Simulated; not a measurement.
**ZnCdO2: a single-point run**

The task is a single-point run on ZnCdO2. The structure is shown as the input types it. The cell is built on a prototype (ordering on zincblende) and needn't be the phase found in nature.

Method: density functional or hybrid calculation with the settings of its input, plane waves (as first typed).

4 further runs of the same task are left out: 1 for a known fault of the program, 3 that didn't finish.

### Step 1. The structure to begin with

Symmetry: R3m, No. 160, trigonal system. The conventional cell has a = 3.363 Å, b = 3.363 Å, c = 17.013 Å, α = 90.00°, β = 90.00°, γ = 120.00°. Zn (site symmetry 3m) has 4 O at 1.93 to 2.03 Å as nearest neighbours. Cd (site symmetry 3m) is surrounded by 4 O at 2.16 to 2.19 Å. Around O (site symmetry 3m) lie 3 Zn at 2.03 Å and 1 Cd at 2.19 Å. O (site symmetry 3m) has 1 Zn at 1.93 Å and 3 Cd at 2.16 Å as nearest neighbours.

Structure file:

```cif
data_structure
_symmetry_space_group_name_H-M 'R3m:H'
_symmetry_Int_Tables_number 160
_cell_length_a 3.3631
_cell_length_b 3.3631
_cell_length_c 17.0127
_cell_angle_alpha 90.000
_cell_angle_beta 90.000
_cell_angle_gamma 120.000
_cell_volume 166.64
loop_
_atom_site_label
_atom_site_type_symbol
_atom_site_symmetry_multiplicity
_atom_site_Wyckoff_symbol
_atom_site_fract_x
_atom_site_fract_y
_atom_site_fract_z
_atom_site_occupancy
Zn1 Zn 3 a 0.66667 0.33333 0.33280 1
Cd1 Cd 3 a 0.33333 0.66667 0.16344 1
O1 O 3 a 0.33333 0.66667 0.03462 1
O2 O 3 a 0.66667 0.33333 0.21914 1
```

### Step 2. The calculation

Contents of input.yaml:

```yaml
crystal:
  lattice:
    - [1.6815571651, 0.9708474819, 5.670903602]
    - [-1.6815571651, 0.9708474819, 5.670903602]
    - [0.0, -1.9416949638, 5.670903602]
  atoms:
    - { symbol: Zn, position: [0.9994641409, -0.0005358591, -0.0005358591] }
    - { symbol: Cd, position: [0.4967756397, 0.4967756397, 0.4967756397] }
    - { symbol: O, position: [0.3679561409, 0.3679561409, 0.3679561409] }
    - { symbol: O, position: [0.8858040785, 0.8858040785, 0.8858040785] }
kpoints:
  mp_grid: { grid: [6, 6, 6] }
hamiltonian:
  xc: pbe
scf:
  occupations: { method: methfessel_paxton, width: 1.5 }
  n_extra_bands: 5
output:
  forces: true
  stress: true
  eigenvalues: true
```

Command:

```console
$ dft run input.yaml --threads 4 --pin off --max-ram 3686MiB --backend cpu --events-out ev --progress --plain --runs-dir out
```

Q: Will this input give a usable result? If not, why, and what should change?

The program finished normally. Convergence says nothing about whether the input makes sense.

The suspect setting: scf.occupations.method is methfessel_paxton; scf.occupations.width is 1.5. The width is far wider than usual, so occupations near the Fermi level are blurred and the entropy term grows.

Run again and compare: set scf.occupations.method to fermi_dirac and scf.occupations.width to 0.02.

Timing: of two timed runs behind this (inputs of 4 atoms), the shorter took 0.98 s of wall time and the longer 1.1 s, on 4 threads (processor not recorded). Among them: PBE single point, 0.98 s. The program was a development build.
